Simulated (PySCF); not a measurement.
# CH5BFN (SMILES CB(N)F): levels of theory compared

We compute a comparison of 6 runs (MP2/STO-3G, MP2/3-21G, MP2/6-31G, MP2/6-31G*, MP2/6-31G**, MP2/6-311G(2df,2pd)) of CH5BFN. The job is set up through a Python script.

Program for the calculation: PySCF 2.14.0.

## Step 1: The system as given

CH5BFN: 9 atoms, total charge 0, spin state singlet. As SMILES, `CB(N)F`. The shape is that of a PBE0-D4/def2-TZVP optimisation.

Bond lengths: C1–B2 1.566 Å, B2–N3 1.396 Å, B2–F4 1.347 Å, C1–H5 1.094 Å, C1–H6 1.091 Å, C1–H7 1.094 Å, N3–H8 1.006 Å, N3–H9 1.003 Å. Some angles: C1–B2–N3 124.5°, C1–B2–F4 118.6°, N3–B2–F4 116.9°, B2–C1–H5 110.2°, B2–C1–H6 113.8°, B2–C1–H7 110.2°, B2–N3–H8 122.4°, B2–N3–H9 123.0°, H5–C1–H6 108.1°, H5–C1–H7 106.2°.

## Step 2: The energy at MP2/STO-3G (run 1)

The input, run.py:

```python
# CB(N)F
from pyscf import gto, mp

molecule = gto.Mole()
molecule.atom = '''
C       -0.428400       0.964700      -0.539000
B        0.098200      -0.482300      -0.251400
N        0.546200      -0.928100       0.993800
F        0.128500      -1.370900      -1.263800
H        0.176600       1.438400      -1.318100
H       -0.424000       1.616300       0.336600
H       -1.450400       0.924300      -0.928000
H        0.878700      -1.865200       1.143700
H        0.563100      -0.343500       1.809000
'''
molecule.verbose = 4
molecule.basis = 'sto-3g'
molecule.max_memory = 1860
molecule.build()

mf = molecule.RHF()
mf.conv_tol = 1e-10
mf.kernel()
if not mf.converged:
    mf = mf.newton().run(mf.mo_coeff, mf.mo_occ)

pt = mp.MP2(mf, frozen=4).run()
e_tot = pt.e_tot
print('E(%s) = %.9f' % ('MP2', e_tot))
```

Run with:

```console
$ OMP_NUM_THREADS=1 python run.py
```

Output:

```text
PySCF version 2.14.0

[... 63 lines left out ...]
converged SCF energy = -216.579513933036
[... 1 line left out ...]
******** <class 'pyscf.mp.mp2.RMP2'> ********
nocc = 12, nmo = 21
frozen orbitals 4
E(RMP2) = -216.733911151136  E_corr = -0.154397218100664
E(SCS-RMP2) = -216.744901651689  E_corr = -0.165387718653176
E_corr(same-spin) = -0.0229487804626394
E_corr(oppo-spin) = -0.131448437638025
E(MP2) = -216.733911151
```

Run time: 0.83 s. Hardware: 1 thread of Arm Neoverse V1, shared host; peak memory 0.12 GiB.

## Step 3: The energy at MP2/3-21G (run 2)

The input, start.xyz:

```xyz
9
CH5BFN
C     -0.428400     0.964700    -0.539000
B      0.098200    -0.482300    -0.251400
N      0.546200    -0.928100     0.993800
F      0.128500    -1.370900    -1.263800
H      0.176600     1.438400    -1.318100
H     -0.424000     1.616300     0.336600
H     -1.450400     0.924300    -0.928000
H      0.878700    -1.865200     1.143700
H      0.563100    -0.343500     1.809000
```

The input, input.py:

```python
# CB(N)F
from pyscf import gto, scf, mp

molecule = gto.Mole()
molecule.atom = 'start.xyz'
molecule.max_memory = 1860
molecule.basis = '3-21g'
molecule.verbose = 3
molecule.build()

mf = scf.RHF(molecule)
mf.conv_tol = 1e-10
mf.kernel()
if not mf.converged:
    mf = mf.newton().run(mf.mo_coeff, mf.mo_occ)

pt = mp.MP2(mf, frozen=4).run()
etot = pt.e_tot
print('Final energy', etot)
```

Run with:

```console
$ OMP_NUM_THREADS=1 python input.py
```

Output:

```text
converged SCF energy = -218.297053744644
E(RMP2) = -218.660384052107  E_corr = -0.363330307462673
E(SCS-RMP2) = -218.659273120071  E_corr = -0.362219375426587
Final energy -218.66038405210676
```

It took 0.87 s on 1 thread of Arm Neoverse V1, shared host; peak memory 0.12 GiB.

Runs 3 to 5 aren't shown in full; the table further down has their settings and results.

## Step 4: The energy at MP2/6-311G(2df,2pd) (run 6)

Edit start.xyz of step 3 so:

```diff
@@ -1,3 +1,3 @@
 9
-CH5BFN
+
 C     -0.428400     0.964700    -0.539000
```

The input, job.py:

```python
from pyscf import gto, mp

mol = gto.Mole()
mol.atom = 'start.xyz'
mol.spin = 0
mol.max_memory = 1860
mol.basis = '6-311g(2df,2pd)'
mol.verbose = 4
mol.build()

mf = mol.RHF()
mf.conv_tol = 1e-10
mf.kernel()
if not mf.converged:
    mf = mf.newton().run(mf.mo_coeff, mf.mo_occ)

pt = mp.MP2(mf, frozen=4).run()
e_tot = pt.e_tot
print('E(%s) = %.9f' % ('MP2', e_tot))
```

Run with:

```console
$ OMP_NUM_THREADS=1 python job.py
```

Output:

```text
PySCF version 2.14.0

[... 63 lines left out ...]
converged SCF energy = -219.555355818739
[... 1 line left out ...]
******** <class 'pyscf.mp.mp2.RMP2'> ********
nocc = 12, nmo = 186
frozen orbitals 4
E(RMP2) = -220.291134238527  E_corr = -0.735778419787557
E(SCS-RMP2) = -220.284607981253  E_corr = -0.729252162513709
E_corr(same-spin) = -0.177325316805414
E_corr(oppo-spin) = -0.558453102982143
E(MP2) = -220.291134239
```

It took 21 s on 1 thread of Arm Neoverse V1, shared host; peak memory 1.7 GiB.

## Step 5: Overview of the runs

| run | level | energy (Eh) | dipole moment (D) of the reference | HOMO energy (eV) | LUMO energy (eV) | wall time |
| --- | --- | --- | --- | --- | --- | --- |
| 1 | MP2/STO-3G | -216.733911 | 1.62 | -9.53 | 9.86 | 0.83 s |
| 2 | MP2/3-21G | -218.660384 | 2.44 | -11.59 | 6.15 | 0.87 s |
| 3 | MP2/6-31G | -219.777532 | 2.58 | -11.79 | 5.80 | 1 s |
| 4 | MP2/6-31G* (spherical functions) | -220.003280 | 2.20 | -11.61 | 6.08 | 1.3 s |
| 5 | MP2/6-31G** (spherical functions) | -220.047424 | 2.19 | -11.61 | 6.07 | 1.8 s |
| 6 | MP2/6-311G(2df,2pd) | -220.291134 | 2.23 | -11.78 | 3.79 | 21 s |

## Step 6: Summary of results

| quantity | value |
| --- | --- |
| run 6: total energy | -220.29113 Eh |
| run 6: dipole moment (Hartree–Fock density) | 2.23 D |
| run 6: HOMO energy (Hartree–Fock orbitals) | -11.78 eV |
| run 6: LUMO energy (Hartree–Fock orbitals) | 3.79 eV |
| run 6: HOMO–LUMO gap (Hartree–Fock orbitals) | 15.57 eV |
| run 6: correlation energy (4 core orbitals frozen) | -735.8 mEh |

**Reading.** In run 1 the basis is minimal, so the values are rough. All runs together took 27 s, the longest 21 s.
